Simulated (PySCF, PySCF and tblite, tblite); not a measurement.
# C7H9NOS: conformers and averaged spectra, part 2 of 4

PySCF and tblite. Atoms count from 0. The steps go on from the part before.

## 3. GFN2-xTB relaxation, conformer 3

What the job is given:

```
{"job": {"xc": "GFN2-xTB", "basis": "xTB", "kind": "relax"}, "charge": 0, "multiplicity": 1}
C     -2.390100    -1.065900     1.347100
C     -1.352100    -0.894800     0.519900
C     -0.827100     0.366800     0.003300
C     -1.623300     1.544600     0.297400
N     -2.241700     2.485400     0.566800
C      0.290000     0.537400    -0.740800
C      0.773000     1.884300    -1.263600
S      1.401800    -0.827200    -1.205200
C      2.184200    -1.099600     0.399800
O      0.541100    -2.021800    -1.529300
H     -3.009000    -0.246300     1.720600
H     -2.691100    -2.064600     1.668700
H     -0.846900    -1.813500     0.247300
H      1.770800     2.104000    -0.860200
H      0.122900     2.732500    -1.002500
H      0.840800     1.853000    -2.340600
H      1.443100    -1.376900     1.155000
H      2.909100    -1.907600     0.296000
H      2.694800    -0.180600     0.712700
```

What it wrote:

```text
step      E/eV     max force
  0    -807.84628    2.388
  1    -807.94529    3.137
  2    -807.92925    3.435
  3    -808.00454    0.576
  4    -808.01449    0.307
  5    -808.02622    0.524
  6    -808.03720    0.391
  7    -808.04314    0.184
  8    -808.04807    0.224
  9    -808.05147    0.247
 10    -808.05442    0.165
 11    -808.05672    0.127
 12    -808.05802    0.090
 13    -808.05889    0.076
 14    -808.05956    0.064
 15    -808.06011    0.050
 16    -808.06059    0.064
 17    -808.06112    0.070
 18    -808.06185    0.100
 19    -808.06282    0.113
 20    -808.06390    0.093
 21    -808.06487    0.073
 22    -808.06569    0.069
 23    -808.06647    0.070
 24    -808.06726    0.071
 25    -808.06800    0.070
 26    -808.06859    0.057
 27    -808.06904    0.059
 28    -808.06940    0.054
 29    -808.06971    0.045
 30    -808.06999    0.044
 31    -808.07029    0.056
 32    -808.07064    0.070
 33    -808.07104    0.069
 34    -808.07143    0.050
 35    -808.07182    0.063
 36    -808.07227    0.072
 37    -808.07292    0.090
 38    -808.07376    0.107
 39    -808.07449    0.084
 40    -808.07492    0.042
 41    -808.07513    0.027
 42    -808.07513    0.027
 43    -808.07521    0.028
 44    -808.07527    0.203
 45    -808.07545    0.077
 46    -808.07552    0.038
 47    -808.07564    0.022
 48    -808.07578    0.048
 49    -808.07588    0.040
 50    -808.07598    0.022
 51    -808.07606    0.022
 52    -808.07612    0.026
 53    -808.07616    0.015
 54    -808.07619    0.014
 55    -808.07624    0.020
 56    -808.07629    0.027
 57    -808.07635    0.024
 58    -808.07640    0.015
 59    -808.07645    0.017
 60    -808.07650    0.018
 61    -808.07654    0.018
 62    -808.07658    0.015
 63    -808.07662    0.017
 64    -808.07666    0.019
 65    -808.07670    0.014
 66    -808.07673    0.014
 67    -808.07675    0.011
 68    -808.07678    0.015
 69    -808.07682    0.019
 70    -808.07687    0.025
 71    -808.07693    0.026
 72    -808.07701    0.025
 73    -808.07708    0.023
 74    -808.07714    0.022
 75    -808.07720    0.025
 76    -808.07726    0.022
 77    -808.07733    0.025
 78    -808.07740    0.026
 79    -808.07745    0.017
 80    -808.07749    0.018
 81    -808.07753    0.025
 82    -808.07760    0.029
 83    -808.07769    0.032
 84    -808.07778    0.026
 85    -808.07787    0.020
 86    -808.07796    0.023
 87    -808.07805    0.033
 88    -808.07815    0.036
 89    -808.07825    0.029
 90    -808.07833    0.023
 91    -808.07838    0.021
 92    -808.07839    0.033
 93    -808.07844    0.016
 94    -808.07846    0.009
 95    -808.07849    0.011
 96    -808.07850    0.009
 97    -808.07852    0.010
 98    -808.07854    0.009
 99    -808.07856    0.010
100    -808.07859    0.014
101    -808.07861    0.013
102    -808.07864    0.010
103    -808.07866    0.012
104    -808.07869    0.015
105    -808.07871    0.012
106    -808.07874    0.011
107    -808.07878    0.013
108    -808.07883    0.024
109    -808.07888    0.042
110    -808.07891    0.079
111    -808.07897    0.012
112    -808.07900    0.017
113    -808.07901    0.015
114    -808.07903    0.011
115    -808.07904    0.009
116    -808.07906    0.013
117    -808.07907    0.010
118    -808.07909    0.011
119    -808.07910    0.009
120    -808.07911    0.008
121    -808.07913    0.009
122    -808.07914    0.010
123    -808.07916    0.014
124    -808.07919    0.014
125    -808.07922    0.014
126    -808.07924    0.011
127    -808.07927    0.011
128    -808.07929    0.012
129    -808.07930    0.008
130    -808.07931    0.007
131    -808.07932    0.009
132    -808.07933    0.008
133    -808.07934    0.006
134    -808.07934    0.005
135    -808.07935    0.005
136    -808.07935    0.005
137    -808.07936    0.004
```

Gain 0.233 eV; displacement 0.20 Å root mean square.

**GFN2-xTB relaxation, conformer 4**

What the job is given:

```
{"job": {"xc": "GFN2-xTB", "basis": "xTB", "kind": "relax"}, "charge": 0, "multiplicity": 1}
C      2.023300     0.671000    -1.672600
C      2.037400    -0.087200    -0.582500
C      0.933500    -0.892700    -0.080200
C      1.102000    -2.297300    -0.238000
N      1.244900    -3.451800    -0.343800
C     -0.195300    -0.394400     0.505500
C     -1.317900    -1.236800     1.049000
S     -0.296800     1.406000     0.781200
C     -1.473200     1.757700    -0.554300
O     -1.054100     1.560800     2.072400
H      1.130300     0.764200    -2.299400
H      2.899200     1.212500    -1.983900
H      2.968000    -0.186300    -0.003400
H     -1.215700    -2.304400     0.818800
H     -2.279500    -0.905400     0.636800
H     -1.371700    -1.144700     2.154900
H     -1.056200     1.466500    -1.514400
H     -2.421600     1.231100    -0.381000
H     -1.666500     2.840600    -0.558300
```

What it wrote:

```text
step      E/eV     max force
  0    -807.78893    2.544
  1    -807.76091    7.473
  2    -807.89071    1.922
  3    -807.92264    0.894
  4    -807.94059    0.200
  5    -807.94388    0.199
  6    -807.94811    0.214
  7    -807.95010    0.129
  8    -807.95142    0.094
  9    -807.95266    0.134
 10    -807.95382    0.117
 11    -807.95484    0.099
 12    -807.95573    0.073
 13    -807.95650    0.072
 14    -807.95712    0.059
 15    -807.95760    0.053
 16    -807.95804    0.049
 17    -807.95854    0.057
 18    -807.95912    0.076
 19    -807.95970    0.063
 20    -807.96023    0.053
 21    -807.96074    0.073
 22    -807.96129    0.087
 23    -807.96191    0.075
 24    -807.96261    0.061
 25    -807.96339    0.066
 26    -807.96426    0.094
 27    -807.96519    0.099
 28    -807.96608    0.078
 29    -807.96700    0.083
 30    -807.96808    0.106
 31    -807.96943    0.123
 32    -807.97091    0.115
 33    -807.97230    0.092
 34    -807.97357    0.111
 35    -807.97507    0.156
 36    -807.97726    0.195
 37    -807.98047    0.208
 38    -807.98282    0.193
 39    -807.98545    0.287
 40    -807.99035    0.185
 41    -807.99528    0.100
 42    -807.99875    0.196
 43    -808.00248    0.252
 44    -808.00568    0.196
 45    -808.00944    0.132
 46    -808.01159    0.126
 47    -808.01588    0.195
 48    -808.02009    0.216
 49    -808.02359    0.174
 50    -808.02803    0.164
 51    -808.03185    0.199
 52    -808.03746    0.271
 53    -808.04223    0.211
 54    -808.04650    0.148
 55    -808.04953    0.172
 56    -808.05287    0.163
 57    -808.05549    0.103
 58    -808.05830    0.086
 59    -808.05921    0.076
 60    -808.06056    0.060
 61    -808.06149    0.064
 62    -808.06228    0.069
 63    -808.06294    0.054
 64    -808.06327    0.174
 65    -808.06341    0.183
 66    -808.06370    0.043
 67    -808.06392    0.055
 68    -808.06421    0.103
 69    -808.06450    0.093
 70    -808.06474    0.042
 71    -808.06491    0.036
 72    -808.06491    0.036
 73    -808.06497    0.075
 74    -808.06509    0.063
 75    -808.06520    0.027
 76    -808.06527    0.025
 77    -808.06540    0.023
 78    -808.06546    0.030
 79    -808.06560    0.033
 80    -808.06574    0.030
 81    -808.06588    0.029
 82    -808.06597    0.021
 83    -808.06604    0.020
 84    -808.06611    0.021
 85    -808.06621    0.034
 86    -808.06632    0.038
 87    -808.06641    0.027
 88    -808.06648    0.024
 89    -808.06654    0.021
 90    -808.06661    0.024
 91    -808.06669    0.026
 92    -808.06678    0.021
 93    -808.06686    0.020
 94    -808.06693    0.024
 95    -808.06699    0.021
 96    -808.06704    0.016
 97    -808.06710    0.017
 98    -808.06714    0.016
 99    -808.06719    0.016
100    -808.06723    0.016
101    -808.06729    0.020
102    -808.06737    0.024
103    -808.06746    0.022
104    -808.06756    0.027
105    -808.06767    0.029
106    -808.06780    0.032
107    -808.06793    0.029
108    -808.06805    0.022
109    -808.06813    0.017
110    -808.06819    0.018
111    -808.06824    0.015
112    -808.06829    0.016
113    -808.06833    0.015
114    -808.06835    0.014
115    -808.06838    0.013
116    -808.06842    0.013
117    -808.06845    0.012
118    -808.06847    0.013
119    -808.06849    0.012
120    -808.06851    0.016
121    -808.06853    0.014
122    -808.06855    0.009
123    -808.06856    0.007
124    -808.06856    0.008
125    -808.06857    0.011
126    -808.06859    0.012
127    -808.06860    0.010
128    -808.06861    0.010
129    -808.06863    0.009
130    -808.06865    0.012
131    -808.06866    0.009
132    -808.06867    0.008
133    -808.06868    0.006
134    -808.06868    0.008
135    -808.06869    0.008
136    -808.06870    0.016
137    -808.06870    0.037
138    -808.06872    0.006
139    -808.06873    0.015
140    -808.06873    0.017
141    -808.06874    0.007
142    -808.06874    0.005
143    -808.06875    0.011
144    -808.06876    0.013
145    -808.06876    0.009
146    -808.06877    0.006
147    -808.06877    0.007
148    -808.06878    0.010
149    -808.06879    0.007
150    -808.06879    0.005
151    -808.06880    0.006
152    -808.06881    0.009
153    -808.06881    0.009
154    -808.06883    0.009
155    -808.06884    0.009
156    -808.06886    0.011
157    -808.06887    0.010
158    -808.06888    0.009
159    -808.06889    0.007
160    -808.06889    0.006
161    -808.06890    0.005
162    -808.06890    0.005
163    -808.06890    0.004
164    -808.06891    0.005
165    -808.06891    0.005
166    -808.06891    0.003
```

Relaxing gained 0.280 eV and moved the atoms by 0.49 Å on average (rms).

## 4. Shieldings, conformer 1: CAM-B3LYP/pcSseg-1 in cyclohexane

What the job is given:

```
{"job": {"xc": "CAM-B3LYP", "basis": "pcSseg-1", "solvent": "cyclohexane", "kind": "nmr", "pop": true}, "charge": 0, "multiplicity": 1}
C      2.771667    -1.223845    -0.399051
C      1.607382    -0.639790    -0.660695
C      0.924099     0.252909     0.264618
C      1.603189     0.606627     1.458943
N      2.135181     0.897222     2.431908
C     -0.311639     0.749517     0.060766
C     -1.037909     1.682788     0.952206
S     -1.212674     0.284896    -1.471594
C     -1.923733    -1.245885    -0.705198
O     -2.322222     1.227994    -1.572264
H      3.283270    -1.075497     0.537886
H      3.249175    -1.871238    -1.113538
H      1.106845    -0.799751    -1.605555
H     -1.426033     1.159318     1.827944
H     -1.877398     2.108934     0.400474
H     -0.391651     2.484649     1.306270
H     -2.573931    -1.701589    -1.444962
H     -1.113520    -1.917488    -0.446457
H     -2.499901    -0.970522     0.170839
```

What it wrote:

```text
coarse grid: 16960 points
cycle   1  E = -799.6620627728  dE =  1.960e+00  |g| = 1.021e+00  |ddm| = 4.345e+00
cycle   2  E = -799.1894546231  dE =  4.726e-01  |g| = 1.871e+00  |ddm| = 3.842e+00
cycle   3  E = -799.8759364021  dE = -6.865e-01  |g| = 1.095e-01  |ddm| = 2.769e+00
cycle   4  E = -799.8782121311  dE = -2.276e-03  |g| = 6.415e-02  |ddm| = 1.999e-01
cycle   5  E = -799.8791652538  dE = -9.531e-04  |g| = 1.443e-02  |ddm| = 7.687e-02
cycle   6  E = -799.8792064932  dE = -4.124e-05  |g| = 7.483e-03  |ddm| = 1.847e-02
cycle   7  E = -799.8792193464  dE = -1.285e-05  |g| = 2.009e-03  |ddm| = 7.252e-03
cycle   8  E = -799.8792202667  dE = -9.203e-07  |g| = 8.052e-04  |ddm| = 3.493e-03
final grid: 160752 points
cycle   9  E = -799.9711961154  dE = -3.454e-05  |g| = 4.502e-03  |ddm| = 2.715e-02
cycle  10  E = -799.9711960905  dE =  2.492e-08  |g| = 4.731e-03  |ddm| = 8.584e-03
cycle  11  E = -799.9712006138  dE = -4.523e-06  |g| = 1.050e-03  |ddm| = 5.526e-03
cycle  12  E = -799.9712008069  dE = -1.931e-07  |g| = 1.772e-04  |ddm| = 1.215e-03
cycle  13  E = -799.9712008137  dE = -6.848e-09  |g| = 8.688e-05  |ddm| = 2.990e-04
cycle  14  E = -799.9712008155  dE = -1.782e-09  |g| = 2.864e-05  |ddm| = 1.185e-04
cycle  15  E = -799.9712008157  dE = -2.058e-10  |g| = 9.242e-06  |ddm| = 3.343e-05
converged SCF energy = -799.9712008157

GIAO shielding tensors (ppm)
atom      isotropic    diamagn.    paramagn.     s11        s22        s33       span
  0 C       53.981     252.368    -198.387    -59.215     53.715    167.442    226.657
  1 C       48.936     251.821    -202.885    -74.781     55.131    166.459    241.241
  2 C       63.517     260.108    -196.591    -34.584     89.790    135.346    169.930
  3 C       64.049     261.469    -197.420    -55.555    -48.185    295.888    351.443
  4 N      -54.573     345.250    -399.823   -212.540   -176.251    225.073    437.613
  5 C       -2.606     266.373    -268.979   -101.306    -20.792    114.281    215.587
  6 C      176.818     246.211     -69.393    156.478    184.334    189.643     33.165
  7 S      188.041    1054.259    -866.218     44.304    130.866    388.954    344.651
  8 C      137.045     253.613    -116.569     98.332    128.544    184.258     85.927
  9 O      301.668     397.205     -95.538    104.767    314.533    485.703    380.937
 10 H       25.574      30.564      -4.990     22.640     24.063     30.018      7.378
 11 H       25.932      27.639      -1.707     23.576     24.817     29.403      5.827
 12 H       25.139      31.720      -6.581     21.594     22.769     31.055      9.460
 13 H       29.812      30.369      -0.556     25.922     26.884     36.631     10.709
 14 H       28.347      30.420      -2.073     22.660     28.916     33.465     10.805
 15 H       29.638      29.740      -0.101     24.495     28.421     35.999     11.504
 16 H       29.119      28.977       0.142     26.189     26.375     34.792      8.604
 17 H       30.023      32.443      -2.420     26.166     29.267     34.637      8.471
 18 H       29.207      31.945      -2.738     25.717     29.037     32.866      7.148
```

Run time: 69 s. Hardware: 1 thread of Arm Neoverse V1, shared host; peak memory 1.2 GiB.

In short: HOMO -8.28 eV, LUMO -1.01 eV; dipole 4.01 D.

## 5. Shieldings, conformer 2: CAM-B3LYP/pcSseg-1 in cyclohexane

What the job is given:

```
{"job": {"xc": "CAM-B3LYP", "basis": "pcSseg-1", "solvent": "cyclohexane", "kind": "nmr", "pop": false}, "charge": 0, "multiplicity": 1}
C     -1.680283    -1.934778     0.054461
C     -1.494336    -0.972639    -0.839114
C     -0.944779     0.357512    -0.573888
C     -1.448040     1.369056    -1.433125
N     -1.847530     2.176808    -2.141807
C     -0.016601     0.713373     0.332793
C      0.466149     2.099454     0.546494
S      0.782900    -0.540902     1.417930
C      1.872729    -1.164642     0.057575
O      1.657998     0.221546     2.304741
H     -1.430812    -1.818606     1.094457
H     -2.119140    -2.874667    -0.233272
H     -1.816145    -1.120406    -1.863507
H     -0.346906     2.751953     0.864817
H      0.886156     2.518166    -0.368388
H      1.230558     2.089332     1.324571
H      1.250136    -1.613646    -0.706923
H      2.455181    -0.340905    -0.339624
H      2.532963    -1.906758     0.494345
```

What it wrote:

```text
coarse grid: 16960 points
cycle   1  E = -799.6536180780  dE =  1.963e+00  |g| = 1.022e+00  |ddm| = 4.298e+00
cycle   2  E = -799.1897197431  dE =  4.639e-01  |g| = 1.862e+00  |ddm| = 3.709e+00
cycle   3  E = -799.8674689444  dE = -6.777e-01  |g| = 1.095e-01  |ddm| = 2.688e+00
cycle   4  E = -799.8697738527  dE = -2.305e-03  |g| = 6.245e-02  |ddm| = 1.981e-01
cycle   5  E = -799.8706804624  dE = -9.066e-04  |g| = 1.371e-02  |ddm| = 7.381e-02
cycle   6  E = -799.8707185069  dE = -3.804e-05  |g| = 7.251e-03  |ddm| = 1.791e-02
cycle   7  E = -799.8707308492  dE = -1.234e-05  |g| = 2.009e-03  |ddm| = 7.140e-03
cycle   8  E = -799.8707318605  dE = -1.011e-06  |g| = 8.028e-04  |ddm| = 3.602e-03
final grid: 160752 points
cycle   9  E = -799.9631270097  dE = -3.522e-05  |g| = 4.464e-03  |ddm| = 2.588e-02
cycle  10  E = -799.9631270102  dE = -5.591e-10  |g| = 4.679e-03  |ddm| = 8.728e-03
cycle  11  E = -799.9631314291  dE = -4.419e-06  |g| = 1.076e-03  |ddm| = 5.392e-03
cycle  12  E = -799.9631316348  dE = -2.057e-07  |g| = 1.791e-04  |ddm| = 1.197e-03
cycle  13  E = -799.9631316433  dE = -8.547e-09  |g| = 8.506e-05  |ddm| = 3.096e-04
cycle  14  E = -799.9631316451  dE = -1.803e-09  |g| = 3.544e-05  |ddm| = 1.241e-04
cycle  15  E = -799.9631316455  dE = -3.513e-10  |g| = 1.336e-05  |ddm| = 4.505e-05
converged SCF energy = -799.9631316455

GIAO shielding tensors (ppm)
atom      isotropic    diamagn.    paramagn.     s11        s22        s33       span
  0 C       48.275     255.557    -207.283    -77.990     53.748    169.066    247.056
  1 C       43.469     252.249    -208.779    -77.691     61.368    146.731    224.421
  2 C       66.016     258.992    -192.977    -34.943     91.801    141.189    176.132
  3 C       61.115     260.864    -199.749    -61.727    -50.194    295.265    356.992
  4 N      -46.616     343.984    -390.600   -193.826   -172.541    226.520    420.347
  5 C       -7.036     266.254    -273.289   -109.016    -26.128    114.038    223.054
  6 C      176.065     245.737     -69.673    154.371    184.069    189.754     35.383
  7 S      181.298    1054.491    -873.193     33.055    127.558    383.280    350.225
  8 C      138.409     253.676    -115.267    102.355    126.499    186.372     84.017
  9 O      306.882     397.691     -90.810     99.343    313.860    507.442    408.099
 10 H       25.507      31.984      -6.477     21.272     25.235     30.015      8.743
 11 H       25.743      27.875      -2.132     22.510     25.786     28.932      6.423
 12 H       25.587      29.643      -4.056     23.377     24.808     28.576      5.199
 13 H       29.795      28.937       0.857     24.912     27.600     36.873     11.960
 14 H       29.760      30.176      -0.415     25.480     27.682     36.119     10.639
 15 H       28.170      30.686      -2.516     22.667     28.451     33.391     10.724
 16 H       29.249      32.380      -3.131     24.991     29.047     33.708      8.717
 17 H       29.434      32.059      -2.625     26.186     28.831     33.285      7.099
 18 H       29.171      29.307      -0.136     26.325     26.669     34.520      8.195
```

It took 64 s on 1 thread of Arm Neoverse V1, shared host; peak memory 1.3 GiB.

In short: HOMO -8.17 eV, LUMO -1.15 eV; dipole 4.11 D.

## 6. Shieldings, conformer 3: CAM-B3LYP/pcSseg-1 in cyclohexane

What the job is given:

```
{"job": {"xc": "CAM-B3LYP", "basis": "pcSseg-1", "solvent": "cyclohexane", "kind": "nmr", "pop": false}, "charge": 0, "multiplicity": 1}
C     -2.450813    -1.035463     1.289611
C     -1.432974    -0.945018     0.440428
C     -0.881829     0.325756    -0.014356
C     -1.618692     1.493763     0.324894
N     -2.204005     2.438868     0.605000
C      0.261912     0.478647    -0.709330
C      0.798641     1.784021    -1.184943
S      1.371494    -0.880562    -1.247064
C      2.234364    -0.951421     0.391162
O      0.621501    -2.129463    -1.350776
H     -2.930458    -0.164133     1.706869
H     -2.834274    -1.991911     1.599840
H     -0.968707    -1.831621     0.036092
H      1.881907     1.809110    -1.073194
H      0.360631     2.623104    -0.648494
H      0.578427     1.905771    -2.246788
H      1.517262    -1.213015     1.161506
H      2.998193    -1.719036     0.319085
H      2.687617     0.011853     0.592996
```

What it wrote:

```text
coarse grid: 16960 points
cycle   1  E = -799.6588246609  dE =  1.948e+00  |g| = 1.021e+00  |ddm| = 4.357e+00
cycle   2  E = -799.1927216552  dE =  4.661e-01  |g| = 1.863e+00  |ddm| = 3.204e+00
cycle   3  E = -799.8729310857  dE = -6.802e-01  |g| = 1.172e-01  |ddm| = 2.280e+00
cycle   4  E = -799.8753163038  dE = -2.385e-03  |g| = 7.433e-02  |ddm| = 1.896e-01
cycle   5  E = -799.8765229270  dE = -1.207e-03  |g| = 2.098e-02  |ddm| = 8.271e-02
cycle   6  E = -799.8766127430  dE = -8.982e-05  |g| = 8.247e-03  |ddm| = 2.334e-02
cycle   7  E = -799.8766277966  dE = -1.505e-05  |g| = 2.592e-03  |ddm| = 8.138e-03
cycle   8  E = -799.8766293003  dE = -1.504e-06  |g| = 6.985e-04  |ddm| = 3.752e-03
final grid: 160752 points
cycle   9  E = -799.9686700479  dE = -3.384e-05  |g| = 4.529e-03  |ddm| = 2.465e-02
cycle  10  E = -799.9686700840  dE = -3.608e-08  |g| = 4.723e-03  |ddm| = 7.996e-03
cycle  11  E = -799.9686746539  dE = -4.570e-06  |g| = 1.050e-03  |ddm| = 4.931e-03
cycle  12  E = -799.9686748428  dE = -1.889e-07  |g| = 1.867e-04  |ddm| = 1.053e-03
cycle  13  E = -799.9686748497  dE = -6.886e-09  |g| = 9.017e-05  |ddm| = 2.836e-04
cycle  14  E = -799.9686748517  dE = -2.018e-09  |g| = 2.778e-05  |ddm| = 1.208e-04
cycle  15  E = -799.9686748520  dE = -2.055e-10  |g| = 6.030e-06  |ddm| = 4.017e-05
converged SCF energy = -799.9686748520

GIAO shielding tensors (ppm)
atom      isotropic    diamagn.    paramagn.     s11        s22        s33       span
  0 C       52.749     253.833    -201.084    -61.713     54.065    165.895    227.608
  1 C       49.758     251.172    -201.414    -77.878     44.159    182.993    260.870
  2 C       58.632     257.639    -199.008    -41.272     89.254    127.913    169.185
  3 C       64.002     262.275    -198.273    -54.923    -48.869    295.798    350.721
  4 N      -53.665     345.324    -398.989   -208.885   -176.182    224.071    432.956
  5 C        5.972     269.225    -263.253   -100.653    -12.164    130.732    231.385
  6 C      163.438     245.562     -82.123    151.386    157.692    181.237     29.851
  7 S      139.795    1053.761    -913.966    -40.731     55.814    404.301    445.031
  8 C      137.519     253.822    -116.303    107.650    122.772    182.135     74.485
  9 O      280.369     401.451    -121.082     78.310    292.649    470.149    391.839
 10 H       25.573      31.317      -5.744     22.479     24.262     29.978      7.499
 11 H       25.809      28.446      -2.637     23.391     24.755     29.282      5.891
 12 H       23.057      32.821      -9.765     17.256     21.042     30.871     13.615
 13 H       30.333      29.896       0.437     25.996     30.024     34.978      8.982
 14 H       29.110      30.885      -1.775     24.303     29.201     33.826      9.523
 15 H       29.392      28.115       1.277     25.788     26.569     35.819     10.031
 16 H       28.846      33.030      -4.184     25.367     29.493     31.678      6.311
 17 H       28.954      28.698       0.256     25.954     26.568     34.340      8.386
 18 H       29.761      31.691      -1.930     26.146     28.745     34.392      8.246
```

Wall time 58 s (1 thread of Arm Neoverse V1, shared host); peak memory 1.3 GiB.

This run: HOMO -8.24 eV, LUMO -0.95 eV; dipole 4.31 D.

[end of part 2 of 4]
